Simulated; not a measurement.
# AlIr: a trial structure relaxed

Aim: relax AlIr from this start, cinnabar type (P3_221, No. 154), and see where it ends.

Method: DFT PBE, scalar-relativistic, plane waves, PAW.

## Step 1: The system as given

It takes space group P3_221 (No. 154, trigonal). The conventional cell has a = 3.450 Å, b = 3.450 Å, c = 7.905 Å, α = 90.00°, β = 90.00°, γ = 120.00°. Al (site symmetry 2) is surrounded by 2 Ir at 1.97 Å. Around Ir (site symmetry 2) lie 2 Al at 1.97 Å.

As a file:

```cif
data_structure
_symmetry_space_group_name_H-M 'P3_221'
_symmetry_Int_Tables_number 154
_cell_length_a 3.4503
_cell_length_b 3.4503
_cell_length_c 7.9046
_cell_angle_alpha 90.000
_cell_angle_beta 90.000
_cell_angle_gamma 120.000
_cell_volume 81.50
loop_
_atom_site_label
_atom_site_type_symbol
_atom_site_symmetry_multiplicity
_atom_site_Wyckoff_symbol
_atom_site_fract_x
_atom_site_fract_y
_atom_site_fract_z
_atom_site_occupancy
Al1 Al 3 a 0.71980 0.00000 0.66667 1
Ir1 Ir 3 b 0.48890 0.00000 0.16667 1
```

## Step 2: Quick check of gap, pressure and forces

File input.yaml:

```yaml
crystal:
  lattice:
    - [3.4503368891, 0.0, 0.0]
    - [-1.7251684446, 2.9880793976, 0.0]
    - [0.0, 0.0, 7.9045556111]
  atoms:
    - { symbol: Al, position: [0.7198, 0.0, 0.6666666667] }
    - { symbol: Al, position: [0.0, 0.7198, 0.3333333333] }
    - { symbol: Al, position: [0.2802, 0.2802, 0.0] }
    - { symbol: Ir, position: [0.4889, 0.0, 0.1666666667] }
    - { symbol: Ir, position: [0.0, 0.4889, 0.8333333333] }
    - { symbol: Ir, position: [0.5111, 0.5111, 0.5] }
basis:
  ecutwfc: 420
kpoints:
  mp_grid: { grid: [6, 6, 2] }
hamiltonian:
  xc: pbe
scf:
  occupations: { method: gaussian, width: 0.1 }
  lower_state_search: "off"
output:
  forces: true
  stress: true
  eigenvalues: true
```

Command:

```bash
$ dft run input.yaml --threads 1 --pin off --max-ram 2560MiB --backend cpu --events-out ev --progress --plain --runs-dir out
```

The log of the run, cut to the lines that bear on the results:

```text
[...]
SCF converged after 6 iterations
Free energy (F): -37408.794334 eV
[...]
E sigma→0 (E₀):  -37408.783789 eV
Entropy (-TS):   -0.021091 eV (-3.515 meV/atom)
Fermi energy:    17.491798 eV
[...]
--- Forces (eV/Å), atoms counted from 1 ---
  atom   1  Al    -0.77061104    -0.00000000     0.00000000
  atom   2  Al     0.38530552    -0.66736874     0.00000000
  atom   3  Al     0.38530552     0.66736874    -0.00000000
  atom   4  Ir    11.90438688     0.00000000    -0.00000000
  atom   5  Ir    -5.95219344    10.30950145     0.00000000
  atom   6  Ir    -5.95219344   -10.30950145     0.00000000
[...]
--- Stress (GPa, compression-positive) ---
       74.843194       0.000000      -0.000000
        0.000000      74.843194       0.000000
       -0.000000       0.000000      99.151541
  P = ⅓ Tr σ = 82.9460 GPa (829.460 kbar)
--- Band table (eV; the first three rows and the last of 14) ---
[...]
```

It took 3.3 s on 1 thread of Arm Neoverse V1, shared host; peak memory 0.3 GiB.

Read-out: pressure 82.9 GPa, largest force 11.90 eV/Å, gap on this mesh none (metal). With stress or forces this large, a rough relaxation on a coarse mesh goes ahead of the careful one.

## Step 3: A loose first relaxation

Edit input.yaml of step 2 so:

```diff
@@ -25 +25,6 @@
   eigenvalues: true
+relax:
+  adjacent_minimum: "off"
+  f_tol: 0.04
+  max_steps: 70
+  cell: { stress_tol: 0.4 }
```

Command:

```bash
$ dft run input.yaml --threads 1 --pin off --max-ram 2560MiB --backend cpu --events-out ev --progress --plain --runs-dir out
```

The log of the run:

```text
Warning: RAYON_NUM_THREADS=1 ignored (pool sized by the plan → 1); use --threads N
Engine: dft, aarch64-unknown-linux-gnu
Pseudopotentials: kind: paw
Pseudopotential: Al, paw, valence charge 3, recommended cutoff 420 eV (normal), Al.paw
Pseudopotential: Ir, paw, valence charge 17, recommended cutoff 420 eV (normal), Ir.paw
Functional definition: PBE
  parameter kappa = 0.804
  parameter beta = 0.06672455060314922
  exchange = pbe_x(kappa = kappa, mu = beta*pi^2/3)
  correlation = pbe_c(beta = beta)
Crystal: 6 atoms, lattice volume = 81.495 Å³
Basis set: ecut = 420 eV, 1599 PW (Γ), exchange–correlation on 48×48×108 points (8 copies of the dense FFT grid, shifted against one another)
Bands: 36, of which v1, the nominal top of the filled ones, is band 30 counted from 1 (29 counted from 0)
Symmetry: 6 space group operations
Space group: P3221 (ITA 154), of the structure as read, at distance tolerance 4.3e-5 Å
k-points: 14 of 72 (time reversal used)
Non-local potential: Al, projectors of the file, l = 0: 2, l = 1: 2, l = 2: 1
Non-local potential: Ir, projectors of the file, l = 0: 3, l = 1: 2, l = 2: 2, l = 3: 1
PAW form: soft (Blöchl's): semilocal exchange-correlation on the pseudo side does not see the compensation charge
PAW one-centre angular grid: Al, 110 points (default); XC on 64 Gauss nodes
PAW one-centre angular grid: Ir, 590 points (default); XC on 64 Gauss nodes
Initial density: superposition of atomic densities (neutral atoms: chi_scale 0, normalization atom), corrected by the library's trained network
Initial wavefunctions: pseudopotential atomic-orbital guess
Functional: x = pbe(κ = 0.804, μ = 0.2195149727645171), c = pbe(β = 0.06672455060314922)
SCF iter   1: F=—  HF=-37408.791934 eV  |F-HF|=—  |Δ(HF+E_count)|=         —  Δρ=6.55e-3  dr2=2.14e-2  ethr=1.77e-3  ⟨swp⟩=7.1  Hψ=2190  notcnv=0
preconditioner: auto → Resta (q_TF=auto, 2.593 Å⁻¹)  ε∞=12.8  [insulator: Δε(μ)=0.127 eV  Ē_g=7.193 eV  σ=0.100 eV  W_gap=0.63  n_scr=24 (ndim 8)  ℏωp=24.7 eV  f_vac=0.000  D(μ)=4.21/eV (n_scr^D=36)  ε∞_Penn≈12.8]
SCF iter   2: F=—  HF=-37408.796205 eV  |F-HF|=—  |Δ(HF+E_count)|=   4.27e-3  Δρ=3.70e-3  dr2=7.03e-3  ethr=3.57e-5  ⟨swp⟩=1.2  Hψ=624  notcnv=0  defer=1
SCF iter   3: F=—  HF=-37408.794472 eV  |F-HF|=—  |Δ(HF+E_count)|=   1.73e-3  Δρ=4.29e-4  dr2=1.15e-4  ethr=1.17e-5  ⟨swp⟩=2.6  Hψ=837  notcnv=0  defer=1
SCF iter   4: F=—  HF=-37408.794465 eV  |F-HF|=—  |Δ(HF+E_count)|=   6.19e-6  Δρ=1.11e-4  dr2=8.28e-6  ethr=1.91e-7  ⟨swp⟩=2.3  Hψ=728  notcnv=0  defer=1
SCF iter   5: F=—  HF=-37408.794334 eV  |F-HF|=—  |Δ(HF+E_count)|=   1.31e-4  Δρ=1.83e-5  dr2=2.22e-7  ethr=1.38e-8  ⟨swp⟩=2.6  Hψ=711  notcnv=0  defer=1
SCF iter   6: F=-37408.794334 eV  HF=-37408.794334 eV  |F-HF|=8.00e-10  |Δ(HF+E_count)|=   1.65e-8  Δρ=3.54e-6  dr2=7.99e-9  ethr=1.67e-10  ⟨swp⟩=8.2  Hψ=2016  notcnv=0
SCF 1 converged in 6 iterations: F = -37408.794334 eV  dr2 = 7.99e-9
relax step   1: F+E_penalty+E_count = -37408.79433442 eV  Δ(F+E_penalty+E_count) = +0.000e0 eV  max|allowed force component| = 1.190e1 eV/Å  Δτ_max = 0.0000 Å  P = +82.946 GPa  Ω = 81.495 Å³  (6 SCF iters, dr2 threshold 1.00e-7 eV, accepted)
Crystal: 6 atoms, lattice volume = 91.919 Å³
Basis set: ecut = 420 eV, 1749 PW (Γ), exchange–correlation on 48×48×108 points (8 copies of the dense FFT grid, shifted against one another)
Initial density: handed on by an earlier stage of this run
Initial wavefunctions: those handed on with the density
iter 1 solved again at ethr=1.40e-3 eV; its pass at ethr=3.10e-3 eV (dr2=8.39e-1 eV) is discarded
SCF iter   1: F=—  HF=-37416.867701 eV  |F-HF|=—  |Δ(HF+E_count)|=         —  Δρ=2.93e-2  dr2=8.37e-1  ethr=1.40e-3  ⟨swp⟩=1.0  Hψ=2798  notcnv=0
preconditioner: auto → Kerker (q_TF=auto, 2.541 Å⁻¹)  [metal: Δε(μ)=0.133 eV  Ē_g=6.112 eV  σ=0.100 eV  W_gap=0.50  n_scr=36 (ndim 8)  ℏωp=23.2 eV  f_vac=0.000  D(μ)=3.56/eV (n_scr^D=36)]
SCF iter   2: F=—  HF=-37416.657932 eV  |F-HF|=—  |Δ(HF+E_count)|=   2.10e-1  Δρ=1.65e-2  dr2=2.76e-1  ethr=1.39e-3  ⟨swp⟩=2.0  Hψ=580  notcnv=0
SCF iter   3: F=—  HF=-37416.570664 eV  |F-HF|=—  |Δ(HF+E_count)|=   8.73e-2  Δρ=2.13e-3  dr2=4.70e-3  ethr=4.60e-4  ⟨swp⟩=2.0  Hψ=840  notcnv=0
SCF iter   4: F=—  HF=-37416.569666 eV  |F-HF|=—  |Δ(HF+E_count)|=   9.99e-4  Δρ=4.39e-4  dr2=2.02e-4  ethr=7.84e-6  ⟨swp⟩=2.5  Hψ=788  notcnv=0
SCF iter   5: F=—  HF=-37416.569481 eV  |F-HF|=—  |Δ(HF+E_count)|=   1.85e-4  Δρ=1.26e-4  dr2=1.40e-5  ethr=3.36e-7  ⟨swp⟩=2.4  Hψ=716  notcnv=0
SCF iter   6: F=—  HF=-37416.569479 eV  |F-HF|=—  |Δ(HF+E_count)|=   1.70e-6  Δρ=2.84e-5  dr2=6.20e-7  ethr=2.33e-8  ⟨swp⟩=2.1  Hψ=788  notcnv=0
SCF iter   7: F=-37416.569479 eV  HF=-37416.569479 eV  |F-HF|=1.56e-9  |Δ(HF+E_count)|=   4.62e-8  Δρ=5.03e-6  dr2=2.21e-8  ethr=1.00e-9  ⟨swp⟩=4.7  Hψ=1683  notcnv=0
SCF 2 converged in 7 iterations: F = -37416.569479 eV  dr2 = 2.21e-8
relax step   2: F+E_penalty+E_count = -37416.56947935 eV  Δ(F+E_penalty+E_count) = -7.775e0 eV  max|allowed force component| = 4.058e0 eV/Å  Δτ_max = 0.1950 Å  P = +22.986 GPa  Ω = 91.919 Å³  energy of the carried Pulay correction = -4.636e-3 eV  (7 SCF iters, dr2 threshold 6.00e-7 eV, accepted)
Crystal: 6 atoms, lattice volume = 95.344 Å³
Basis set: ecut = 420 eV, 1839 PW (Γ), exchange–correlation on 48×48×108 points (8 copies of the dense FFT grid, shifted against one another)
iter 1 solved again at ethr=5.62e-4 eV; its pass at ethr=3.10e-3 eV (dr2=3.37e-1 eV) is discarded
SCF iter   1: F=—  HF=-37418.631279 eV  |F-HF|=—  |Δ(HF+E_count)|=         —  Δρ=1.87e-2  dr2=3.35e-1  ethr=5.62e-4  ⟨swp⟩=1.0  Hψ=2626  notcnv=0
preconditioner: auto → Kerker (q_TF=auto, 2.526 Å⁻¹)  [metal: Δε(μ)=0.093 eV  Ē_g=5.811 eV  σ=0.100 eV  W_gap=0.41  n_scr=36 (ndim 8)  ℏωp=22.8 eV  f_vac=0.000  D(μ)=2.42/eV (n_scr^D=22)]
SCF iter   2: F=—  HF=-37418.566598 eV  |F-HF|=—  |Δ(HF+E_count)|=   6.47e-2  Δρ=1.09e-2  dr2=1.21e-1  ethr=5.58e-4  ⟨swp⟩=1.0  Hψ=504  notcnv=0
SCF iter   3: F=—  HF=-37418.536055 eV  |F-HF|=—  |Δ(HF+E_count)|=   3.05e-2  Δρ=1.37e-3  dr2=1.65e-3  ethr=2.02e-4  ⟨swp⟩=2.1  Hψ=790  notcnv=0
SCF iter   4: F=—  HF=-37418.535781 eV  |F-HF|=—  |Δ(HF+E_count)|=   2.74e-4  Δρ=2.96e-4  dr2=1.14e-4  ethr=2.76e-6  ⟨swp⟩=2.6  Hψ=877  notcnv=0
SCF iter   5: F=—  HF=-37418.535838 eV  |F-HF|=—  |Δ(HF+E_count)|=   5.71e-5  Δρ=7.25e-5  dr2=4.44e-6  ethr=1.90e-7  ⟨swp⟩=2.1  Hψ=739  notcnv=0
SCF iter   6: F=-37418.535838 eV  HF=-37418.535838 eV  |F-HF|=2.85e-8  |Δ(HF+E_count)|=   5.95e-7  Δρ=1.32e-5  dr2=1.48e-7  ethr=1.00e-9  ⟨swp⟩=5.9  Hψ=2043  notcnv=0
SCF 3 converged in 6 iterations: F = -37418.535838 eV  dr2 = 1.48e-7
relax step   3: F+E_penalty+E_count = -37418.53583774 eV  Δ(F+E_penalty+E_count) = -1.966e0 eV  max|allowed force component| = 1.823e0 eV/Å  Δτ_max = 0.1437 Å  P = +5.558 GPa  Ω = 95.344 Å³  energy of the carried Pulay correction = -6.041e-3 eV  (6 SCF iters, dr2 threshold 6.00e-7 eV, accepted)
[... from here on, the SCF cycles and remarks between the steps are left out ...]
relax step   4: F+E_penalty+E_count = -37419.56625497 eV  Δ(F+E_penalty+E_count) = -1.030e0 eV  max|allowed force component| = 1.027e0 eV/Å  Δτ_max = 0.1022 Å  P = -1.713 GPa  Ω = 95.440 Å³  energy of the carried Pulay correction = -6.080e-3 eV  (6 SCF iters, dr2 threshold 6.00e-7 eV, accepted)
relax step   5: F+E_penalty+E_count = -37420.45422792 eV  Δ(F+E_penalty+E_count) = -8.880e-1 eV  max|allowed force component| = 6.219e-1 eV/Å  Δτ_max = 0.0755 Å  P = -5.132 GPa  Ω = 93.873 Å³  energy of the carried Pulay correction = -5.444e-3 eV  (6 SCF iters, dr2 threshold 6.00e-7 eV, accepted)
relax step   6: F+E_penalty+E_count = -37421.29640700 eV  Δ(F+E_penalty+E_count) = -8.422e-1 eV  max|allowed force component| = 3.592e-1 eV/Å  Δτ_max = 0.0592 Å  P = -6.893 GPa  Ω = 91.709 Å³  energy of the carried Pulay correction = -4.548e-3 eV  (6 SCF iters, dr2 threshold 6.00e-7 eV, accepted)
relax step   7: F+E_penalty+E_count = -37422.10447788 eV  Δ(F+E_penalty+E_count) = -8.081e-1 eV  max|allowed force component| = 3.206e-1 eV/Å  Δτ_max = 0.0375 Å  P = -5.829 GPa  Ω = 88.485 Å³  energy of the carried Pulay correction = -3.171e-3 eV  (6 SCF iters, dr2 threshold 6.00e-7 eV, accepted)
relax step   8: F+E_penalty+E_count = -37422.82443363 eV  Δ(F+E_penalty+E_count) = -7.200e-1 eV  max|allowed force component| = 3.485e-1 eV/Å  Δτ_max = 0.0177 Å  P = -2.073 GPa  Ω = 84.671 Å³  energy of the carried Pulay correction = -1.474e-3 eV  (6 SCF iters, dr2 threshold 6.00e-7 eV, accepted)
relax step   9: F+E_penalty+E_count = -37423.40085362 eV  Δ(F+E_penalty+E_count) = -5.764e-1 eV  max|allowed force component| = 5.264e-1 eV/Å  Δτ_max = 0.0088 Å  P = -2.692 GPa  Ω = 82.568 Å³  energy of the carried Pulay correction = -5.041e-4 eV  (6 SCF iters, dr2 threshold 6.00e-7 eV, accepted)
relax step  10: F+E_penalty+E_count = -37423.51239499 eV  Δ(F+E_penalty+E_count) = -1.115e-1 eV  max|allowed force component| = 2.524e-1 eV/Å  Δτ_max = 0.0134 Å  P = +4.047 GPa  Ω = 79.088 Å³  energy of the carried Pulay correction = +1.156e-3 eV  (6 SCF iters, dr2 threshold 6.00e-7 eV, accepted)
relax step  11: F+E_penalty+E_count = -37423.57139192 eV  Δ(F+E_penalty+E_count) = -5.900e-2 eV  max|allowed force component| = 8.032e-3 eV/Å  Δτ_max = 0.0135 Å  P = -0.627 GPa  Ω = 80.710 Å³  energy of the carried Pulay correction = +3.732e-4 eV  (6 SCF iters, dr2 threshold 6.00e-7 eV, accepted)
relax step  12: F+E_penalty+E_count = -37423.57196803 eV  Δ(F+E_penalty+E_count) = -5.761e-4 eV  max|allowed force component| = 1.166e-3 eV/Å  Δτ_max = 0.0004 Å  P = +0.172 GPa  Ω = 80.524 Å³  energy of the carried Pulay correction = +4.623e-4 eV  (6 SCF iters, dr2 threshold 6.00e-7 eV, accepted)
relax step  13: F+E_penalty+E_count = -37423.91369407 eV  Δ(F+E_penalty+E_count) = -3.417e-1 eV  max|allowed force component| = 1.169e-3 eV/Å  Δτ_max = 0.0000 Å  P = +5.884 GPa  Ω = 80.524 Å³  stress off target by 8.76e0 GPa  SCF on the basis re-selected at this cell (its energy is not comparable with the rows above)  (6 SCF iters)
relax step  14: F+E_penalty+E_count = -37423.99228066 eV  Δ(F+E_penalty+E_count) = -7.859e-2 eV  max|allowed force component| = 8.182e-4 eV/Å  Δτ_max = 0.0001 Å  P = +0.689 GPa  Ω = 82.162 Å³  energy of the carried Pulay correction = -7.478e-4 eV  (6 SCF iters, dr2 threshold 6.00e-7 eV, accepted)
relax step  15: F+E_penalty+E_count = -37423.99365368 eV  Δ(F+E_penalty+E_count) = -1.373e-3 eV  max|allowed force component| = 1.099e-3 eV/Å  Δτ_max = 0.0000 Å  P = -0.016 GPa  Ω = 82.409 Å³  energy of the carried Pulay correction = -8.593e-4 eV  (6 SCF iters, dr2 threshold 6.00e-7 eV, accepted)
iter 1 solved again at ethr=5.27e-8 eV; its pass at ethr=3.10e-3 eV (dr2=3.16e-5 eV) is discarded
SCF iter   1: F=—  HF=-37423.994523 eV  |F-HF|=—  |Δ(HF+E_count)|=         —  Δρ=2.51e-4  dr2=1.56e-6  ethr=5.27e-8  ⟨swp⟩=3.1  Hψ=3204  notcnv=0
SCF iter   2: F=—  HF=-37423.994545 eV  |F-HF|=—  |Δ(HF+E_count)|=   2.13e-5  Δρ=1.28e-4  dr2=3.89e-7  ethr=2.60e-9  ⟨swp⟩=2.0  Hψ=747  notcnv=0
SCF iter   3: F=—  HF=-37423.994566 eV  |F-HF|=—  |Δ(HF+E_count)|=   2.17e-5  Δρ=5.17e-6  dr2=7.78e-9  ethr=6.49e-10  ⟨swp⟩=1.9  Hψ=884  notcnv=0
iter 4 did not close the SCF: its close was put off for the readings that it lacked (scf_convergence_deferred on its scf_iter line)
SCF iter   4: F=-37423.994566 eV  HF=-37423.994566 eV  |F-HF|=1.03e-9  |Δ(HF+E_count)|=   2.40e-8  Δρ=1.30e-6  dr2=1.56e-9  ethr=1.30e-11  ⟨swp⟩=1.6  Hψ=631  notcnv=0
iter 5 did not close the SCF: its close was put off for the readings that it lacked (scf_convergence_deferred on its scf_iter line)
SCF iter   5: F=-37423.994566 eV  HF=-37423.994566 eV  |F-HF|=0.00e0  |Δ(HF+E_count)|=  2.04e-10  Δρ=1.69e-7  dr2=3.18e-11  ethr=2.60e-12  ⟨swp⟩=2.0  Hψ=685  notcnv=0
SCF iter   6: F=-37423.994566 eV  HF=-37423.994566 eV  |F-HF|=2.18e-11  |Δ(HF+E_count)|=  7.28e-12  Δρ=6.59e-8  dr2=6.71e-12  ethr=1.00e-12  ⟨swp⟩=1.4  Hψ=1098  notcnv=0
SCF 16 converged in 6 iterations: F = -37423.994566 eV  dr2 = 6.71e-12
relax step  16: F+E_penalty+E_count = -37423.99456638 eV  Δ(F+E_penalty+E_count) = -9.127e-4 eV  max|allowed force component| = 1.099e-3 eV/Å  Δτ_max = 0.0000 Å  P = -0.012 GPa  Ω = 82.409 Å³  stress off target by 2.78e-2 GPa  SCF on the basis re-selected at this cell (its energy is not comparable with the rows above)  (6 SCF iters)
basis re-selected at this cell: Δ(F+E_penalty+E_count) = -9.127e-4 eV, ΔP = +0.004 GPa vs the last step (what re-selecting the basis moved, of the pressure what is left beyond the Pulay correction that the steps carried, after the strain that the cell walked since its last selection, with what the two solves' SCF thresholds leave and, on support functions, any second-order correction that the steps lacked; it is no measure of the basis error at this ecutwfc). This SCF's stress stands 2.78e-2 GPa from its target on what of the cell is left free (relax.cell.stress_tol is 4.00e-1 GPa) and its largest allowed force component is 1.10e-3 eV/Å (relax.f_tol is 4.00e-2 eV/Å): within both
SCF converged after 6 iterations
Free energy (F): -37423.994566 eV
Harris-Foulkes:  -37423.994566 eV  (|F-HF|=2.18e-11)
Internal energy: -37423.977352 eV  (E = F + TS)
E sigma→0 (E₀):  -37423.985959 eV
Entropy (-TS):   -0.017215 eV (-2.869 meV/atom)
Fermi energy:    18.568806 eV
--- Per-component energies (eV) ---
  E_band       = -505.339623
  E_kinetic    = 1954.286064
  E_local      = -4965.401906  (includes V_loc(G=0)·N_el)
  E_nonlocal   = 246.969711
  E_hartree    = 1981.525508
  E_xc         = -929.592555
  E_vxc        = -995.723012  (∫ρ·V_xc dr)
  E_paw        = -29073.561495  (= ΣΔE_a)
  E_vpaw       = -708.521865  (= ΣTr[D̂ρ^β])
  E_aug_tail   = 0.000183  (compensation charges beyond the density's cutoff)
  E_ewald      = -6638.202861
  E_smearing   = -0.017215  (= −TS)
  E_closure    = 0.000000  (closes the sum)
  Σ components = -37423.994566   (vs F -37423.994566, Δ=0.00e0)
--- Forces (eV/Å), atoms counted from 1 ---
  atom   1  Al     0.00014658     0.00000000     0.00000000
  atom   2  Al    -0.00007329     0.00012694    -0.00000000
  atom   3  Al    -0.00007329    -0.00012694     0.00000000
  atom   4  Ir    -0.00109916    -0.00000000    -0.00000000
  atom   5  Ir     0.00054958    -0.00095190     0.00000000
  atom   6  Ir     0.00054958     0.00095190    -0.00000000
  max |Σ_I F_I| component: 1.08e-19 eV/Å
--- Stress (GPa, compression-positive) ---
       -0.004753      -0.000000      -0.000000
       -0.000000      -0.004753      -0.000000
       -0.000000      -0.000000      -0.027786
  P = ⅓ Tr σ = -0.0124 GPa (-0.124 kbar)
--- Band table (eV; the first three rows and the last of 14) ---
  k-point 0: bands = ["-74.1302", "-74.1192", "-74.1192", "-31.0876", "-31.0876", "-31.0862", "-31.0861", "-31.0861", "-31.0861", "-31.0001", "-31.0001", "-30.9993", "6.3987", "11.0101", "11.0101", "12.8176", "12.8176", "12.8176", "12.8176", "12.8217", "12.8217", "15.6308", "15.6308", "15.9898", "15.9900", "15.9900", "15.9903", "16.7210", "16.7210", "16.7386", "21.8364", "21.8364", "22.0720", "22.0723", "22.0723", "22.0726"]
  k-point 1: bands = ["-74.1265", "-74.1265", "-74.1156", "-31.1140", "-31.1140", "-31.1140", "-31.0309", "-31.0309", "-31.0292", "-31.0292", "-31.0292", "-31.0291", "7.9715", "7.9715", "11.8847", "11.8881", "11.8881", "13.3805", "13.3805", "13.3805", "13.3805", "15.3503", "15.3503", "15.6453", "15.6455", "15.6455", "15.6457", "18.3359", "18.3359", "19.3629", "20.4491", "20.4882", "20.4882", "22.3001", "22.3005", "22.3005"]
  k-point 2: bands = ["-74.1293", "-74.1197", "-74.1196", "-31.1218", "-31.1082", "-31.1075", "-31.0637", "-31.0627", "-31.0364", "-31.0162", "-31.0026", "-31.0023", "6.7648", "10.9718", "11.1079", "12.6502", "12.7583", "12.9066", "12.9479", "12.9558", "13.2065", "14.5681", "15.1751", "15.3229", "16.3112", "16.3656", "16.5004", "16.5309", "16.6124", "17.2281", "19.4633", "19.9595", "21.7152", "21.7811", "22.6744", "22.8851"]
  k-point 13: bands = ["-74.1229", "-74.1229", "-74.1229", "-31.1362", "-31.1362", "-31.1362", "-31.0210", "-31.0210", "-31.0210", "-31.0196", "-31.0196", "-31.0196", "11.1029", "11.1030", "11.1030", "11.1989", "11.1989", "11.1990", "13.8900", "13.8902", "13.8902", "14.2097", "14.2099", "14.2099", "15.9063", "15.9063", "15.9063", "16.0691", "16.0691", "16.0691", "18.7709", "18.7709", "18.7710", "25.0208", "25.0208", "25.0213"]
--- Relaxed structure (14 steps of the walk, 14 accepted, 2 SCFs on fresh bases) ---
  F+E_penalty+E_count = -37423.99456638 eV   max|allowed force component| = 1.099e-3 eV/Å   (the final SCF, on the basis selected at the relaxed cell)
  cell:  # Å, volume = 82.4094 Å³
    - [4.263316424476552, 3.56695303085943e-11, 3.660408786408641e-17]
    - [-2.131658212269167, 3.6921403279503004, -4.4125659520566735e-17]
    - [8.385820208747902e-17, -6.831284525500074e-17, 5.23541166323026]
  atoms:
    - { symbol: Al, position: [0.6666564424403455, -5.4248203286888556e-18, 0.6666666666666667] }
    - { symbol: Al, position: [1.6306058906078437e-16, 0.6666564424403456, 0.33333333333333337] }
    - { symbol: Al, position: [0.33334355755965445, 0.33334355755965434, -2.1461676772171065e-19] }
    - { symbol: Ir, position: [0.6666871749536615, 1.1115533123066346e-17, 0.16666666666666669] }
    - { symbol: Ir, position: [4.6828989648785084e-17, 0.6666871749536616, 0.8333333333333335] }
    - { symbol: Ir, position: [0.33331282504633863, 0.33331282504633863, 0.5000000000000001] }
```

It took 66 s on 1 thread of Arm Neoverse V1, shared host; peak memory 0.32 GiB.

The steps of the relaxation:

```csv
step,energy from step 1 (eV/cell),largest force component (eV/Å),pressure (GPa),volume (Å³)
1,0.0000,11.9044,82.95,81.50
2,-7.7751,4.0576,22.99,91.92
3,-9.7415,1.8232,5.56,95.34
4,-10.7719,1.0273,-1.71,95.44
5,-11.6599,0.6219,-5.13,93.87
6,-12.5021,0.3592,-6.89,91.71
7,-13.3101,0.3206,-5.83,88.48
8,-14.0301,0.3485,-2.07,84.67
9,-14.6065,0.5264,-2.69,82.57
10,-14.7181,0.2524,4.05,79.09
11,-14.7771,0.0080,-0.63,80.71
12,-14.7776,0.0012,0.17,80.52
13,-15.1194,0.0012,5.88,80.52
14,-15.1979,0.0008,0.69,82.16
15,-15.1993,0.0011,-0.02,82.41
16,-15.2002,0.0011,-0.01,82.41
```

Step 1 is the start. Steps 13, 16 each repeat the geometry before them on a plane-wave basis chosen anew, so the energy can jump there without any move.

|  | before | after | change |
| --- | --- | --- | --- |
| a (Å) | 3.450 | 4.263 | +23.6 % |
| b (Å) | 3.450 | 4.263 | +23.6 % |
| c (Å) | 7.905 | 5.235 | -33.8 % |
| volume (Å³/atom) | 13.58 | 13.73 | +1.1 % |
| shortest distance (Å) | 1.971 | 2.611 | +32.5 % |
| space group (0.01 Å) | P3_221 | R-3m | changed |

[end of part 1 of 2]
